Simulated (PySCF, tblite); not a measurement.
**C₆H₁₄ClGa: geometry, infrared bands and NMR shifts**

Aim: predict the infrared bands and NMR shifts of C₆H₁₄ClGa (`CC(C)(C)C[CH2][GaH][Cl]`).

Computed with tblite 0.8.0 and PySCF 2.14.0, with density-fitted response routines of our own, on a single molecule in the gas phase. Atoms are numbered from 0 throughout.

### 1 The starting structure

22 atoms, charge 0, multiplicity 1; geometry from: force field or distance geometry start.

Bonds of the start (Å): C0–C1 1.51, C1–C2 1.55, C1–C3 1.50, C1–C4 1.49, C4–C5 1.47, C5–Ga6 2.04, Ga6–Cl7 2.35, C0–H8 1.13, C0–H9 1.11, C0–H10 1.09, C2–H11 1.10, C2–H12 1.11, C2–H13 1.10, C3–H14 1.09, C3–H15 1.13, C3–H16 1.12, C4–H17 1.14, C4–H18 1.14, C5–H19 1.12, C5–H20 1.12, Ga6–H21 1.50.

### 2 Geometry optimisation with GFN2-xTB

What the job is given:

```
{"job": {"kind": "relax", "xc": "GFN2-xTB", "basis": "xTB"}, "charge": 0, "multiplicity": 1}
C     -1.194700     0.800200     1.178400
C     -0.643000    -0.135000     0.124000
C     -1.683300    -1.279800    -0.031700
C     -0.623600     0.569700    -1.195900
C      0.579300    -0.856000     0.572500
C      1.775400    -0.100600     0.960700
Ga     2.277800     0.921700    -0.732900
Cl     3.859100     0.544500    -2.435800
H     -2.304200     0.859700     0.984400
H     -1.092600     0.424500     2.214400
H     -0.835000     1.827200     1.061000
H     -2.693300    -0.876200    -0.185100
H     -1.393400    -1.881200    -0.913700
H     -1.566900    -1.887400     0.881200
H     -0.339200     1.626500    -1.162900
H     -1.680200     0.565000    -1.589900
H     -0.006000     0.036400    -1.960200
H      0.247200    -1.584600     1.380200
H      0.823600    -1.581000    -0.270400
H      1.717400     0.416900     1.950300
H      2.673700    -0.776500     0.973200
H      2.091500     2.385500    -1.005000
```

On the command line:

```console
OMP_NUM_THREADS=1 python probes_run.py task.json out
```

One launch serves the whole session: the jobs run in the order shown.

Output:

```text
step      E/eV     max force
  0    -700.73194    3.080
  1    -701.11271    1.562
  2    -701.29675    1.131
  3    -701.45463    1.070
  4    -701.53598    1.077
  5    -701.60901    1.077
  6    -701.67091    0.709
  7    -701.72620    0.611
  8    -701.76233    0.410
  9    -701.77973    0.267
 10    -701.79329    0.356
 11    -701.81095    0.408
 12    -701.82824    0.346
 13    -701.84183    0.279
 14    -701.85366    0.274
 15    -701.86741    0.347
 16    -701.88135    0.382
 17    -701.89189    0.209
 18    -701.89846    0.168
 19    -701.90356    0.188
 20    -701.90923    0.276
 21    -701.91494    0.236
 22    -701.91911    0.162
 23    -701.92180    0.141
 24    -701.92391    0.105
 25    -701.92628    0.123
 26    -701.92913    0.148
 27    -701.93192    0.157
 28    -701.93414    0.111
 29    -701.93592    0.094
 30    -701.93762    0.109
 31    -701.93928    0.138
 32    -701.94062    0.119
 33    -701.94158    0.076
 34    -701.94245    0.079
 35    -701.94349    0.094
 36    -701.94466    0.123
 37    -701.94564    0.089
 38    -701.94633    0.067
 39    -701.94694    0.075
 40    -701.94775    0.107
 41    -701.94877    0.127
 42    -701.94971    0.088
 43    -701.95036    0.059
 44    -701.95083    0.053
 45    -701.95130    0.077
 46    -701.95176    0.073
 47    -701.95217    0.050
 48    -701.95256    0.052
 49    -701.95304    0.054
 50    -701.95363    0.076
 51    -701.95421    0.062
 52    -701.95463    0.058
 53    -701.95494    0.053
 54    -701.95523    0.040
 55    -701.95549    0.050
 56    -701.95572    0.051
 57    -701.95595    0.048
 58    -701.95624    0.051
 59    -701.95664    0.055
 60    -701.95708    0.056
 61    -701.95743    0.048
 62    -701.95780    0.047
 63    -701.95822    0.056
 64    -701.95862    0.044
 65    -701.95891    0.043
 66    -701.95915    0.038
 67    -701.95944    0.052
 68    -701.95977    0.048
 69    -701.96004    0.029
 70    -701.96020    0.030
 71    -701.96033    0.030
 72    -701.96053    0.047
 73    -701.96085    0.060
 74    -701.96124    0.050
 75    -701.96154    0.032
 76    -701.96172    0.032
 77    -701.96187    0.030
 78    -701.96205    0.036
 79    -701.96222    0.027
 80    -701.96236    0.022
 81    -701.96245    0.020
 82    -701.96254    0.024
 83    -701.96264    0.023
 84    -701.96274    0.021
 85    -701.96283    0.020
 86    -701.96292    0.024
 87    -701.96304    0.027
 88    -701.96318    0.026
 89    -701.96332    0.028
 90    -701.96342    0.023
 91    -701.96350    0.017
 92    -701.96354    0.012
 93    -701.96356    0.007
```

Relaxation path: (not every step is listed)

```csv
step,energy from step 0 (eV),largest force (eV/Å)
0,0.0000,3.0795
1,-0.3808,1.5623
2,-0.5648,1.1306
3,-0.7227,1.0701
4,-0.8040,1.0775
5,-0.8771,1.0765
6,-0.9390,0.7088
7,-0.9943,0.6108
8,-1.0304,0.4104
16,-1.1494,0.3821
24,-1.1920,0.1055
32,-1.2087,0.1192
40,-1.2158,0.1069
48,-1.2206,0.0523
56,-1.2238,0.0511
64,-1.2267,0.0445
72,-1.2286,0.0468
80,-1.2304,0.0221
88,-1.2312,0.0257
89,-1.2314,0.0279
90,-1.2315,0.0233
91,-1.2316,0.0174
92,-1.2316,0.0119
93,-1.2316,0.0071
```

Close pairs (by a distance rule), those that changed most:

```csv
bond,before (Å),after (Å),change (Å)
Ga6–Cl7,2.354,2.092,-0.262
Ga6–H21,1.500,1.587,+0.087
C4–C5,1.467,1.534,+0.067
C1–C4,1.488,1.541,+0.052
C4–H17,1.137,1.095,-0.042
C4–H18,1.138,1.097,-0.041
C0–H8,1.128,1.088,-0.040
C3–H15,1.128,1.089,-0.039
```

The next job starts from the end point, and lists it.

### 3 Vibrational analysis with GFN2-xTB

What the job is given:

```
{"job": {"kind": "ir", "xc": "GFN2-xTB", "basis": "xTB"}, "charge": 0, "multiplicity": 1}
C     -1.206641     0.721807     1.199299
C     -0.713966    -0.242779     0.118888
C     -1.743964    -1.365449    -0.059334
C     -0.578517     0.508037    -1.207956
C      0.619819    -0.897015     0.527347
C      1.779916     0.053460     0.850277
Ga     2.388768     1.150961    -0.767149
Cl     3.200515     0.248830    -2.470978
H     -2.196331     1.096542     0.947343
H     -1.265694     0.220294     2.162664
H     -0.535469     1.574751     1.286658
H     -2.711602    -0.956584    -0.341237
H     -1.425834    -2.057528    -0.835867
H     -1.867136    -1.923008     0.866529
H     -0.029904     1.451742    -1.081169
H     -1.561133     0.760856    -1.602229
H     -0.057572    -0.103412    -1.950101
H      0.431529    -1.524324     1.405105
H      0.931792    -1.563658    -0.286246
H      1.528136     0.694427     1.698886
H      2.631112    -0.565157     1.166840
H      2.371766     2.736590    -0.830773
```

Output:

```text
mode    cm-1     km/mol
  1      -4.7      0.52
  2      41.9      0.29
  3      77.2      1.54
  4     104.0      2.39
  5     178.9      5.55
  6     222.2      1.25
  7     239.4      0.64
  8     267.3      1.98
  9     285.2      2.17
 10     329.0     66.59
 11     339.1      0.64
 12     363.9     40.15
 13     374.1     21.44
 14     421.7      3.73
 15     422.4      1.35
 16     481.7     10.58
 17     485.5     21.78
 18     538.7    213.68
 19     660.3    158.10
 20     775.1     13.84
 21     889.9     10.71
 22     920.6      6.79
 23     952.2      2.21
 24     961.4      0.68
 25     965.3      0.94
 26    1020.3      1.59
 27    1030.3      1.01
 28    1058.8      2.87
 29    1097.0      1.49
 30    1139.7      3.53
 31    1221.3     31.18
 32    1229.8     20.85
 33    1273.8     15.21
 34    1301.7      7.00
 35    1351.3      1.38
 36    1385.8      2.56
 37    1406.1      5.54
 38    1425.8      6.92
 39    1437.1     18.74
 40    1451.3      5.15
 41    1476.8      1.31
 42    1482.9      2.89
 43    1495.6      1.24
 44    1501.4     11.06
 45    1507.4      5.06
 46    1511.5      9.87
 47    1530.5    487.66
 48    2875.2     37.69
 49    2881.6    121.29
 50    2910.0     44.04
 51    2935.1     49.75
 52    2941.3     30.77
 53    2956.1     56.60
 54    3014.3     42.69
 55    3020.7      6.34
 56    3029.9      4.16
 57    3031.0     16.70
 58    3034.6     77.30
 59    3037.9     40.95
 60    3040.5     45.35
```

Which atoms move in the most intense modes:

```csv
cm⁻¹,km/mol,atoms
329,66.6,H21 73 %
539,213.7,H21 72 %
660,158.1,"H20 27 %, C5 25 %, H19 21 %, H21 11 %"
1530,487.7,H21 93 %
2882,121.3,H14 92 %
2935,49.8,"H17 79 %, H18 11 %"
2956,56.6,H16 92 %
3035,77.3,"H8 31 %, H9 25 %, H13 16 %, H11 13 %"
```

### 4 Shielding tensors: PBE0/pcSseg-1

Settings changed since step 3:

```diff
@@ -1,2 +1,2 @@
-{"job": {"kind": "ir", "xc": "GFN2-xTB", "basis": "xTB"}, "charge": 0, "multiplicity": 1}
+{"job": {"kind": "nmr", "xc": "PBE0", "basis": "pcSseg-1"}, "charge": 0, "multiplicity": 1}
 C     -1.206641     0.721807     1.199299
```

Level: GIAO PBE0/pcSseg-1 NMR shielding, non-relativistic, gas phase.

Output:

```text
coarse grid: 79424 points
cycle   1  E = -2621.0871587290  dE =  1.517e-02  |g| = 1.087e+00  |ddm| = 4.085e+00
cycle   2  E = -2620.9926253850  dE =  9.453e-02  |g| = 1.327e+00  |ddm| = 1.549e+00
cycle   3  E = -2621.2264310120  dE = -2.338e-01  |g| = 8.635e-02  |ddm| = 9.869e-01
cycle   4  E = -2621.2274988445  dE = -1.068e-03  |g| = 3.939e-02  |ddm| = 1.103e-01
cycle   5  E = -2621.2278757477  dE = -3.769e-04  |g| = 5.848e-03  |ddm| = 3.740e-02
cycle   6  E = -2621.2278833795  dE = -7.632e-06  |g| = 2.259e-03  |ddm| = 8.019e-03
final grid: 167496 points
cycle   7  E = -2621.2279929721  dE =  6.325e-07  |g| = 2.951e-03  |ddm| = 6.722e-03
cycle   8  E = -2621.2279910541  dE =  1.918e-06  |g| = 4.096e-03  |ddm| = 6.899e-03
cycle   9  E = -2621.2279951655  dE = -4.111e-06  |g| = 2.087e-04  |ddm| = 3.995e-03
cycle  10  E = -2621.2279951760  dE = -1.052e-08  |g| = 2.931e-05  |ddm| = 2.048e-04
cycle  11  E = -2621.2279951761  dE = -1.519e-10  |g| = 7.289e-06  |ddm| = 2.673e-05
converged SCF energy = -2621.2279951761

GIAO shielding tensors (ppm)
atom      isotropic    diamagn.    paramagn.     s11        s22        s33       span
  0 C      158.244     248.776     -90.532    139.400    149.853    185.478     46.078
  1 C      154.137     245.357     -91.220    147.729    154.210    160.473     12.744
  2 C      153.154     247.717     -94.563    131.932    139.933    187.596     55.664
  3 C      154.181     251.627     -97.447    135.292    143.204    184.046     48.754
  4 C      141.073     248.858    -107.785    124.016    134.598    164.605     40.589
  5 C      164.087     251.519     -87.432    147.441    164.994    179.827     32.386
  6 Ga    1239.390    2637.457   -1398.067   1092.904   1229.671   1395.596    302.691
  7 Cl     887.217    1148.897    -261.680    654.256    916.141   1091.255    436.999
  8 H       30.757      31.782      -1.025     27.084     28.094     37.093     10.010
  9 H       30.957      32.021      -1.064     27.322     27.577     37.972     10.650
 10 H       30.571      32.458      -1.887     25.723     30.620     35.370      9.648
 11 H       30.751      31.354      -0.603     26.756     27.915     37.583     10.827
 12 H       30.655      31.417      -0.762     26.543     28.574     36.848     10.305
 13 H       30.653      31.397      -0.743     26.711     28.013     37.236     10.525
 14 H       31.252      33.349      -2.097     27.105     31.574     35.076      7.971
 15 H       30.233      32.244      -2.011     25.960     28.533     36.208     10.248
 16 H       30.658      32.919      -2.261     25.473     30.493     36.008     10.535
 17 H       29.875      33.480      -3.605     24.090     30.154     35.382     11.292
 18 H       29.941      33.910      -3.969     25.508     30.933     33.382      7.875
 19 H       30.349      31.843      -1.494     25.314     29.710     36.022     10.708
 20 H       30.351      29.301       1.049     25.586     28.339     37.127     11.541
 21 H       25.094      26.622      -1.528     18.640     20.329     36.311     17.671
```

Wall time 1.9 min (1 thread of Arm Neoverse N1, shared host); peak memory 1.1 GiB.

Shifts follow as δ = σ(reference) − σ, with reference shieldings (ppm) from runs at the same level and on the same kind of geometry: ¹H TMS 31.72, ¹³C TMS 186.9, ³⁵Cl HCl 950. The references are single molecules in the gas phase. Atoms listed in one row are averaged.

```csv
atoms,environment,σ (ppm),δ (ppm)
C4,sp3 CH2,141.1,45.9
C1,quaternary sp3 carbon,154.1,32.8
"C0, C2, C3",methyl carbon,155.2,31.7
C5,sp3 CH2 bonded to Ga,164.1,22.8
H21,"hydrogen on a Ga bonded to C, Cl",25.09,6.62
"H17, H18",hydrogen on an sp3 CH2,29.91,1.81
"H19, H20",hydrogen on an sp3 CH2 bonded to Ga,30.35,1.37
"H8, H9, H10, H11, H12 and 4 more",hydrogen on a methyl carbon,30.72,1.00
Ga6,"Ga bonded to C, Cl, H",1239,–
Cl7,chlorine bonded to Ga,887,63
```

The run also stored atomic charges by several schemes (e):

```csv
atoms,Mulliken,IAO,Hirshfeld,ESP fit
"C0, C2, C3",-0.16,-0.41,-0.11,-0.54
C1,-0.63,0.06,0.03,0.66
C4,-0.12,-0.24,-0.07,-0.17
C5,-0.56,-0.53,-0.18,-0.30
Ga6,0.70,0.63,0.43,0.58
Cl7,-0.40,-0.31,-0.21,-0.30
```

Mayer bond orders: C0–C1 1.00, C1–C2 1.03, C1–C3 1.00, C1–C4 0.99, C4–C5 1.04, C5–Ga6 0.84, Ga6–Cl7 0.94.

### 5 Summary of results

| quantity | value |
| --- | --- |
| strongest single infrared mode (GFN2-xTB) | 1530 cm⁻¹, 488 km/mol |
| zero-point energy (GFN2-xTB) | 113.4 kcal/mol |
| ¹³C shifts against TMS (PBE0/pcSseg-1, means over atoms taken as alike) | 45.9, 32.8, 31.7, 22.8 ppm |
| ¹H shifts against TMS (PBE0/pcSseg-1, means over atoms taken as alike) | 6.62, 1.81, 1.37, 1.00 ppm |
| ³⁵Cl shifts against HCl (PBE0/pcSseg-1) | 63 ppm |
| shieldings of Ga (PBE0/pcSseg-1) | Ga6 1239.4 ppm |

Relaxing lowered the energy by 1.232 eV in 93 steps; the close pair that moved most is Ga6–Cl7, from 2.354 to 2.092 Å. The lowest mode is slightly imaginary (5i cm⁻¹), a soft motion within the noise of the Hessian, so the minimum is not strictly shown. The strongest single mode, at 1530 cm⁻¹, moves mainly H21. Unscaled tight-binding wavenumbers are off by several per cent, some by more. Its intensities can rank the bands wrongly. At PBE0/pcSseg-1: The largest span, 437 ppm, is at Cl7, where the paramagnetic term is -262 ppm. Spin-orbit coupling is left out, which matters for shieldings and couplings at and beside the heavy atoms.
